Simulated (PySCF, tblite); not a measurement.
**C₇H₁₈BP: geometry, infrared bands and NMR shifts**

Wanted: the infrared bands and NMR shifts of C₇H₁₈BP (`C[C@@H]1CC[P@H+]1[B-](C)(C)C`), by calculation.

Computed with tblite 0.8.0 and PySCF 2.14.0, with density-fitted response routines of our own, on a single molecule in the gas phase. Atoms count from 0, in the outputs and in this text.

### Step 1. Starting geometry

27 atoms, charge 0, multiplicity 1; geometry from: force field or distance geometry start.

Bonds of the start (Å): C0–C1 1.53, C1–C2 1.55, C2–C3 1.53, C3–P4 1.79, P4–B5 1.91, B5–C6 1.61, B5–C7 1.60, B5–C8 1.62, P4–C1 1.81, C0–H9 1.11, C0–H10 1.11, C0–H11 1.10, C1–H12 1.11, C2–H13 1.11, C2–H14 1.10, C3–H15 1.11, C3–H16 1.12, P4–H17 1.42, C6–H18 1.11, C6–H19 1.11, C6–H20 1.10, C7–H21 1.11, C7–H22 1.11, C7–H23 1.11, C8–H24 1.11, C8–H25 1.12, C8–H26 1.10.

### Step 2. Optimising the geometry with GFN2-xTB

Job settings and geometry (Å):

```
{"job": {"kind": "relax", "xc": "GFN2-xTB", "basis": "xTB"}, "charge": 0, "multiplicity": 1}
C      2.666600     0.332600    -1.295700
C      1.672600     0.399600    -0.134500
C      2.178000    -0.354400     1.124900
C      1.056500    -1.391500     1.069000
P      0.255100    -0.700500    -0.380800
B     -1.438400     0.139900    -0.091900
C     -1.670100     1.247900    -1.240400
C     -2.581700    -0.973100    -0.167400
C     -1.469300     0.847700     1.359900
H      2.182900     0.775300    -2.194300
H      2.950500    -0.714500    -1.518800
H      3.564600     0.917900    -1.046300
H      1.360300     1.438100     0.112100
H      2.102200     0.281900     2.029500
H      3.172600    -0.799300     1.005200
H      1.448400    -2.415000     0.880300
H      0.405600    -1.362800     1.977000
H      0.367100    -1.522900    -1.528100
H     -0.892200     2.036400    -1.168600
H     -2.663000     1.718700    -1.107900
H     -1.623800     0.777200    -2.235200
H     -2.587000    -1.453700    -1.172300
H     -3.576000    -0.507300     0.015400
H     -2.422900    -1.766600     0.597300
H     -0.611700     1.543300     1.485200
H     -2.420600     1.436100     1.471400
H     -1.446200     0.095200     2.167000
```

The run is started by

```
OMP_NUM_THREADS=1 python probes_run.py task.json out
```

This one command runs all jobs of the session in turn.

The log of the run:

```text
step      E/eV     max force
  0    -758.15592    2.422
  1    -758.39704    0.919
  2    -758.49769    0.556
  3    -758.55372    0.495
  4    -758.60821    0.491
  5    -758.64994    0.443
  6    -758.68397    0.334
  7    -758.70688    0.309
  8    -758.72041    0.225
  9    -758.72914    0.323
 10    -758.73687    0.316
 11    -758.74341    0.205
 12    -758.74881    0.149
 13    -758.75359    0.122
 14    -758.75813    0.137
 15    -758.76162    0.117
 16    -758.76347    0.086
 17    -758.76434    0.074
 18    -758.76494    0.072
 19    -758.76561    0.064
 20    -758.76627    0.053
 21    -758.76676    0.050
 22    -758.76710    0.042
 23    -758.76740    0.037
 24    -758.76771    0.039
 25    -758.76805    0.053
 26    -758.76840    0.057
 27    -758.76873    0.045
 28    -758.76901    0.032
 29    -758.76923    0.034
 30    -758.76940    0.038
 31    -758.76954    0.032
 32    -758.76967    0.022
 33    -758.76981    0.026
 34    -758.76996    0.036
 35    -758.77014    0.051
 36    -758.77032    0.050
 37    -758.77050    0.033
 38    -758.77069    0.029
 39    -758.77090    0.043
 40    -758.77112    0.051
 41    -758.77131    0.036
 42    -758.77147    0.032
 43    -758.77162    0.027
 44    -758.77178    0.044
 45    -758.77194    0.041
 46    -758.77208    0.031
 47    -758.77220    0.026
 48    -758.77235    0.039
 49    -758.77254    0.054
 50    -758.77272    0.044
 51    -758.77287    0.022
 52    -758.77300    0.022
 53    -758.77316    0.041
 54    -758.77337    0.054
 55    -758.77363    0.044
 56    -758.77389    0.044
 57    -758.77419    0.042
 58    -758.77453    0.059
 59    -758.77488    0.061
 60    -758.77520    0.039
 61    -758.77548    0.038
 62    -758.77578    0.041
 63    -758.77618    0.065
 64    -758.77668    0.067
 65    -758.77715    0.047
 66    -758.77752    0.055
 67    -758.77784    0.056
 68    -758.77820    0.050
 69    -758.77870    0.054
 70    -758.77936    0.060
 71    -758.77974    0.059
 72    -758.78019    0.071
 73    -758.78069    0.042
 74    -758.78116    0.039
 75    -758.78164    0.054
 76    -758.78230    0.067
 77    -758.78309    0.065
 78    -758.78407    0.055
 79    -758.78507    0.059
 80    -758.78589    0.059
 81    -758.78622    0.134
 82    -758.78719    0.086
 83    -758.78812    0.052
 84    -758.78964    0.043
 85    -758.79065    0.060
 86    -758.79185    0.092
 87    -758.79362    0.103
 88    -758.79631    0.091
 89    -758.79886    0.125
 90    -758.79919    0.232
 91    -758.80253    0.149
 92    -758.80452    0.094
 93    -758.80851    0.119
 94    -758.81080    0.101
 95    -758.81298    0.141
 96    -758.81521    0.132
 97    -758.81675    0.092
 98    -758.81837    0.062
 99    -758.81929    0.063
100    -758.81989    0.049
101    -758.82033    0.038
102    -758.82072    0.042
103    -758.82125    0.063
104    -758.82188    0.051
105    -758.82270    0.061
106    -758.82365    0.053
107    -758.82454    0.060
108    -758.82528    0.066
109    -758.82588    0.046
110    -758.82627    0.032
111    -758.82648    0.029
112    -758.82662    0.025
113    -758.82676    0.021
114    -758.82691    0.023
115    -758.82703    0.022
116    -758.82712    0.021
117    -758.82722    0.021
118    -758.82735    0.020
119    -758.82752    0.027
120    -758.82774    0.037
121    -758.82797    0.038
122    -758.82819    0.029
123    -758.82838    0.026
124    -758.82852    0.025
125    -758.82864    0.023
126    -758.82874    0.021
127    -758.82882    0.017
128    -758.82888    0.014
129    -758.82893    0.012
130    -758.82898    0.012
131    -758.82903    0.015
132    -758.82907    0.015
133    -758.82912    0.015
134    -758.82918    0.017
135    -758.82927    0.018
136    -758.82940    0.021
137    -758.82957    0.023
138    -758.82974    0.026
139    -758.82987    0.021
140    -758.82995    0.019
141    -758.83000    0.013
142    -758.83003    0.012
143    -758.83006    0.013
144    -758.83008    0.015
145    -758.83011    0.015
146    -758.83013    0.011
147    -758.83015    0.011
148    -758.83018    0.011
149    -758.83020    0.011
150    -758.83022    0.012
151    -758.83025    0.010
152    -758.83028    0.009
```

Along the way: (not every step is listed)

```
step  energy from step 0 (eV)  largest force (eV/Å)
   0                   0.0000                2.4219
   1                  -0.2411                0.9190
   2                  -0.3418                0.5560
   3                  -0.3978                0.4953
   4                  -0.4523                0.4907
   5                  -0.4940                0.4430
   6                  -0.5281                0.3336
   7                  -0.5510                0.3094
   8                  -0.5645                0.2249
  21                  -0.6108                0.0502
  34                  -0.6140                0.0356
  47                  -0.6163                0.0263
  60                  -0.6193                0.0388
  73                  -0.6248                0.0417
  86                  -0.6359                0.0925
  99                  -0.6634                0.0626
 112                  -0.6707                0.0252
 125                  -0.6727                0.0225
 138                  -0.6738                0.0258
 147                  -0.6742                0.0110
 148                  -0.6743                0.0112
 149                  -0.6743                0.0112
 150                  -0.6743                0.0121
 151                  -0.6743                0.0103
 152                  -0.6744                0.0088
```

Close pairs (by a distance rule), those that changed most:

| bond | before (Å) | after (Å) | change (Å) |
| --- | --- | --- | --- |
| P4–B5 | 1.913 | 2.016 | +0.104 |
| C3–P4 | 1.795 | 1.857 | +0.062 |
| C1–P4 | 1.811 | 1.869 | +0.058 |
| C8–H25 | 1.124 | 1.088 | -0.036 |
| C3–H16 | 1.118 | 1.090 | -0.027 |
| B5–C7 | 1.597 | 1.625 | +0.027 |
| C7–H22 | 1.113 | 1.088 | -0.025 |
| C0–H9 | 1.112 | 1.088 | -0.024 |

The end geometry stands in the next job.

### Step 3. Infrared spectrum with GFN2-xTB

Job settings and geometry (Å):

```
{"job": {"kind": "ir", "xc": "GFN2-xTB", "basis": "xTB"}, "charge": 0, "multiplicity": 1}
C      2.579250     0.672275    -1.265022
C      1.833323     0.337014     0.011381
C      2.410250    -0.783370     0.899571
C      1.062920    -1.403265     1.307281
P      0.212218    -0.582405    -0.125190
B     -1.635029     0.224661    -0.096225
C     -1.666960     1.175359    -1.413054
C     -2.619909    -1.065337    -0.169620
C     -1.681477     1.026742     1.314754
H      2.015127     1.391988    -1.854843
H      2.730180    -0.221773    -1.868078
H      3.554334     1.100132    -1.035634
H      1.665621     1.244394     0.598901
H      3.029896    -0.442609     1.729389
H      2.992715    -1.482932     0.299773
H      1.023513    -2.489570     1.357788
H      0.685794    -0.990757     2.243363
H      0.571799    -1.478514    -1.138830
H     -0.934660     1.982086    -1.362083
H     -2.641352     1.644898    -1.530077
H     -1.474450     0.619920    -2.331962
H     -2.475979    -1.648536    -1.080334
H     -3.664084    -0.759630    -0.154979
H     -2.479479    -1.742165     0.674517
H     -0.894570     1.778196     1.398475
H     -2.625561     1.556211     1.426692
H     -1.593327     0.363410     2.176207
```

The log of the run:

```text
mode    cm-1     km/mol
  1      17.0      0.05
  2      41.2      0.02
  3      64.9      0.07
  4     128.9      1.46
  5     151.3      0.05
  6     171.2      0.47
  7     174.0      0.27
  8     178.4      0.28
  9     193.3      0.20
 10     203.9      0.68
 11     225.5      1.10
 12     276.0      0.44
 13     296.0      1.01
 14     308.8      2.43
 15     360.3     17.52
 16     389.5      1.67
 17     521.3      3.18
 18     658.4      9.71
 19     672.6     11.55
 20     702.2     25.48
 21     741.1     19.77
 22     785.9     60.25
 23     818.4      0.95
 24     821.3      5.93
 25     831.7     11.25
 26     834.6      5.08
 27     871.4      0.26
 28     872.7      1.63
 29     917.1     40.70
 30     932.3     45.23
 31     980.2    191.34
 32     998.3     14.90
 33    1017.1      0.75
 34    1027.1      3.94
 35    1095.7     74.24
 36    1097.5     75.34
 37    1135.1      4.62
 38    1141.7      1.39
 39    1151.0      1.27
 40    1194.8      3.11
 41    1209.0      3.56
 42    1254.4      0.12
 43    1303.5      1.91
 44    1394.9      5.11
 45    1395.1      6.18
 46    1407.0      3.61
 47    1408.7      0.16
 48    1432.3      1.33
 49    1483.8      0.86
 50    1490.2      5.46
 51    1493.1      2.12
 52    1515.2      1.55
 53    1515.7      1.31
 54    1519.9      0.04
 55    1525.3      0.05
 56    1526.6      0.80
 57    1529.0      0.80
 58    2230.8    284.57
 59    2935.0     14.50
 60    2975.5      3.99
 61    2976.9     22.56
 62    2981.7     67.10
 63    2984.3     98.05
 64    2986.8      2.57
 65    2989.5     71.70
 66    2990.6     76.20
 67    2993.6     86.86
 68    2994.3     14.62
 69    3001.6     26.10
 70    3013.7     42.52
 71    3019.9     33.93
 72    3027.3     18.96
 73    3028.3     19.39
 74    3032.3     37.23
 75    3033.3     95.81
```

The strongest bands and the atoms that carry them (share of the mass-weighted mode):

| cm⁻¹ | km/mol | atoms |
| --- | --- | --- |
| 980 | 191.3 | B5 20 % |
| 1096 | 74.2 | B5 58 % |
| 1098 | 75.3 | B5 58 % |
| 2231 | 284.6 | H17 97 % |
| 2984 | 98.0 | H20 40 %, H18 27 %, H23 16 % |
| 2991 | 76.2 | H26 24 %, H18 21 %, H23 15 % |
| 2994 | 86.9 | H14 34 %, H18 13 %, H20 12 %, H15 12 % |
| 3033 | 95.8 | H19 39 %, H25 23 %, H22 18 % |

### Step 4. NMR shieldings: PBE0/pcSseg-1

The job, as its differences from that of step 3:

```diff
@@ -1,2 +1,2 @@
-{"job": {"kind": "ir", "xc": "GFN2-xTB", "basis": "xTB"}, "charge": 0, "multiplicity": 1}
+{"job": {"kind": "nmr", "xc": "PBE0", "basis": "pcSseg-1"}, "charge": 0, "multiplicity": 1}
 C      2.579250     0.672275    -1.265022
```

Method: GIAO PBE0/pcSseg-1 NMR shielding, non-relativistic, gas phase.

The log of the run:

```text
coarse grid: 21472 points
cycle   1  E = -643.0328345305  dE =  7.791e-01  |g| = 6.818e-01  |ddm| = 4.476e+00
cycle   2  E = -642.9580015583  dE =  7.483e-02  |g| = 8.575e-01  |ddm| = 1.772e+00
cycle   3  E = -643.1647526410  dE = -2.068e-01  |g| = 5.515e-02  |ddm| = 1.077e+00
cycle   4  E = -643.1652614800  dE = -5.088e-04  |g| = 3.544e-02  |ddm| = 1.033e-01
cycle   5  E = -643.1655879745  dE = -3.265e-04  |g| = 7.252e-03  |ddm| = 4.474e-02
cycle   6  E = -643.1656014074  dE = -1.343e-05  |g| = 2.079e-03  |ddm| = 1.180e-02
cycle   7  E = -643.1656024334  dE = -1.026e-06  |g| = 3.088e-04  |ddm| = 2.259e-03
final grid: 198288 points
cycle   8  E = -643.2190920403  dE = -6.774e-05  |g| = 1.141e-02  |ddm| = 4.741e-02
cycle   9  E = -643.2190764155  dE =  1.562e-05  |g| = 1.389e-02  |ddm| = 2.298e-02
cycle  10  E = -643.2191265977  dE = -5.018e-05  |g| = 6.441e-04  |ddm| = 1.303e-02
cycle  11  E = -643.2191266885  dE = -9.071e-08  |g| = 2.868e-04  |ddm| = 1.101e-03
cycle  12  E = -643.2191267082  dE = -1.978e-08  |g| = 6.877e-05  |ddm| = 3.602e-04
cycle  13  E = -643.2191267095  dE = -1.247e-09  |g| = 1.994e-05  |ddm| = 1.064e-04
cycle  14  E = -643.2191267096  dE = -1.050e-10  |g| = 3.395e-06  |ddm| = 3.180e-05
converged SCF energy = -643.2191267096

GIAO shielding tensors (ppm)
atom      isotropic    diamagn.    paramagn.     s11        s22        s33       span
  0 C      162.925     245.819     -82.894    147.056    155.320    186.400     39.344
  1 C      154.889     255.973    -101.084    129.504    166.437    168.726     39.222
  2 C      154.414     254.316     -99.902    138.162    148.823    176.256     38.094
  3 C      172.733     257.070     -84.338    155.062    175.347    187.789     32.727
  4 P      311.088     968.729    -657.641    214.701    317.975    400.589    185.889
  5 B      117.576     180.444     -62.869    109.466    112.088    131.173     21.707
  6 C      179.843     250.020     -70.177    172.850    178.056    188.621     15.771
  7 C      179.417     249.256     -69.840    170.600    177.969    189.680     19.080
  8 C      180.095     251.070     -70.975    171.879    180.143    188.264     16.385
  9 H       30.312      30.254       0.058     25.209     29.177     36.549     11.340
 10 H       30.695      30.715      -0.020     26.793     29.722     35.569      8.776
 11 H       30.266      28.086       2.179     25.689     27.066     38.042     12.353
 12 H       28.978      34.821      -5.843     26.478     29.032     31.424      4.946
 13 H       29.212      30.888      -1.676     24.884     26.032     36.721     11.837
 14 H       29.687      32.608      -2.922     26.328     28.493     34.240      7.912
 15 H       29.937      31.930      -1.992     25.600     26.707     37.504     11.904
 16 H       29.515      33.651      -4.136     25.608     28.873     34.064      8.456
 17 H       27.343      33.642      -6.298     25.244     26.709     30.076      4.833
 18 H       31.985      32.539      -0.554     27.899     30.979     37.076      9.176
 19 H       31.605      31.001       0.604     27.715     28.275     38.826     11.111
 20 H       32.023      32.090      -0.067     28.178     30.078     37.813      9.635
 21 H       32.063      31.474       0.589     27.906     30.070     38.214     10.309
 22 H       31.631      30.497       1.134     27.662     28.407     38.825     11.163
 23 H       32.006      31.690       0.315     27.857     30.757     37.402      9.545
 24 H       31.829      33.167      -1.338     27.736     30.673     37.079      9.343
 25 H       31.484      31.311       0.173     27.526     28.413     38.514     10.989
 26 H       31.864      32.782      -0.918     28.054     30.132     37.407      9.353
```

It took 57 s on 1 thread of Intel Xeon 6975P-C, shared host; peak memory 1.2 GiB.

The references, computed at this level on geometries of the same kind, shield at (ppm): ¹H TMS 31.72, ¹³C TMS 186.9, ³¹P H3PO4 318.4, ¹¹B BF3·OEt2 100.1. Their shielding less the atom's gives the shift. The references are single molecules in the gas phase, so shifts against H2O, NH3, PH3, H3PO4 or CFCl3 are not on the usual liquid scales and can be off by tens of ppm. Atoms listed in one row are averaged.

| atoms | environment | σ (ppm) | δ (ppm) | δ scaled to CDCl3 |
| --- | --- | --- | --- | --- |
| C2 | sp3 CH2 in a ring | 154.4 | 32.5 | 29.8 |
| C1 | sp3 CH bonded to P | 154.9 | 32.0 | 29.4 |
| C0 | methyl carbon | 162.9 | 24.0 | 21.5 |
| C3 | sp3 CH2 bonded to P | 172.7 | 14.2 | 11.9 |
| C6, C7, C8 | methyl carbon bonded to B | 179.8 | 7.1 | 5.1 |
| H17 | hydrogen on a phosphorus bonded to 2 C, B, in a 4-membered ring | 27.34 | 4.37 | – |
| H12 | hydrogen on an sp3 CH bonded to P | 28.98 | 2.74 | 2.69 |
| H13 | hydrogen on an sp3 CH2 in a ring | 29.21 | 2.50 | 2.47 |
| H16 | hydrogen on an sp3 CH2 bonded to P | 29.52 | 2.20 | 2.18 |
| H14 | hydrogen on an sp3 CH2 in a ring | 29.69 | 2.03 | 2.02 |
| H15 | hydrogen on an sp3 CH2 bonded to P | 29.94 | 1.78 | 1.78 |
| H9, H10, H11 | hydrogen on a methyl carbon | 30.42 | 1.29 | 1.32 |
| H18, H19, H20, H21, H22 and 4 more | hydrogen on a methyl carbon bonded to B | 31.83 | -0.12 | 0.00 |
| P4 | phosphorus bonded to 2 C, B, H, in a 4-membered ring | 311.1 | 7.3 | – |
| B5 | boron bonded to 3 C, P | 117.6 | -17.5 | – |

The scaled column applies a straight-line fit of computed shieldings to shifts measured in CDCl3 (root-mean-square error 0.16 ppm for H, 1.9 ppm for C).

The run also stored atomic charges by several schemes (e):

| atoms | Mulliken | IAO | Hirshfeld | ESP fit |
| --- | --- | --- | --- | --- |
| C0 | -0.18 | -0.42 | -0.12 | -0.60 |
| C1 | -0.54 | -0.27 | -0.05 | 0.21 |
| C2 | -0.13 | -0.26 | -0.07 | -0.16 |
| C3 | -0.40 | -0.44 | -0.10 | -0.24 |
| P4 | 0.38 | 0.79 | 0.36 | 0.23 |
| B5 | 0.06 | -0.05 | 0.03 | 0.64 |
| C6, C7, C8 | -0.42 | -0.55 | -0.21 | -0.61 |

Mayer bond orders: C0–C1 1.04, C1–C2 0.97, C2–C3 1.01, C3–P4 0.99, P4–B5 0.65, B5–C6 1.00, B5–C7 1.00, B5–C8 0.98, P4–C1 0.93.

Ring of atoms C1, C2, C3, P4: NICS(0) -1.8, NICS(1) -1.7, NICS(1)zz 5.5 ppm (means of both faces).

The fields below are evaluated on a grid from the run's orbitals.

Frontier orbitals at PBE0/pcSseg-1, with the share of their density that lies nearest to each atom:

```csv
orbital,energy (eV),lies on
HOMO,-7.38,P4 21 %; B5 17 %; C7 15 %
LUMO,-0.02,"P4 31 %; C1, C3 about 10 % each; H17 10 %"
```

ELF in a plane through or near 7 of the atoms.

Ten even steps from '0' (0.00) to '9' (1.00):
```
0000000000000000000000000000
0000000000000000000000000000
0000000000000000000000000000
0000000000000000000000000000
0000000000245410000000000000
0000001113488610000000000000
0000013447637510000100000000
0000015625857631000000100000
0000014514436466234313640000
0000001388674168423422430000
0000000153198478190310000000
0000244489666542688400000000
0000899735510002645776100000
0001999849940027835999800000
0000688589980048867999800000
0000011179980025532688200000
0000000027810000000000000000
0000000000000000000000000000
0000000000000000000000000000
0000000000000000000000000000
```
The map spans 12.4 Å across and 10.3 Å up, centred on the molecule. Atoms in the plane (x, y in Å): C0 (-2.5, -1.5), C1 (-1.8, -0.3), C2 (-2.5, 1.1), B5 (1.6, -0.1), C6 (1.8, -1.7), H9 (-1.9, -2.4), H19 (2.8, -2.1).

On the surface of density 0.002 e/bohr³ the electrostatic potential runs from -0.83 to 1.04 V.

### Step 5. Outcome

```
                                                               quantity                                                value
                              strongest single infrared mode (GFN2-xTB)                                2231 cm⁻¹, 285 km/mol
                                           zero-point energy (GFN2-xTB)                                       146.7 kcal/mol
¹³C shifts against TMS (PBE0/pcSseg-1, means over atoms taken as alike)                      32.5, 32.0, 24.0, 14.2, 7.1 ppm
 ¹H shifts against TMS (PBE0/pcSseg-1, means over atoms taken as alike)  4.37, 2.74, 2.50, 2.20, 2.03, 1.78, 1.29, -0.12 ppm
                               ³¹P shifts against H3PO4 (PBE0/pcSseg-1)                                              7.3 ppm
                            ¹¹B shifts against BF3·OEt2 (PBE0/pcSseg-1)                                            -17.5 ppm
                                  surface potential, least and greatest                                   -0.83 V and 1.04 V
```

In words: Relaxing lowered the energy by 0.674 eV in 152 steps; the close pair that moved most is P4–B5, from 1.913 to 2.016 Å. No mode is imaginary among the 75: a minimum at this level. The strongest single mode, at 2231 cm⁻¹, moves mainly H17. Unscaled tight-binding wavenumbers are off by several per cent, some by more. Its intensities can rank the bands wrongly. At PBE0/pcSseg-1: The largest span, 186 ppm, is at P4, where the paramagnetic term is -658 ppm.
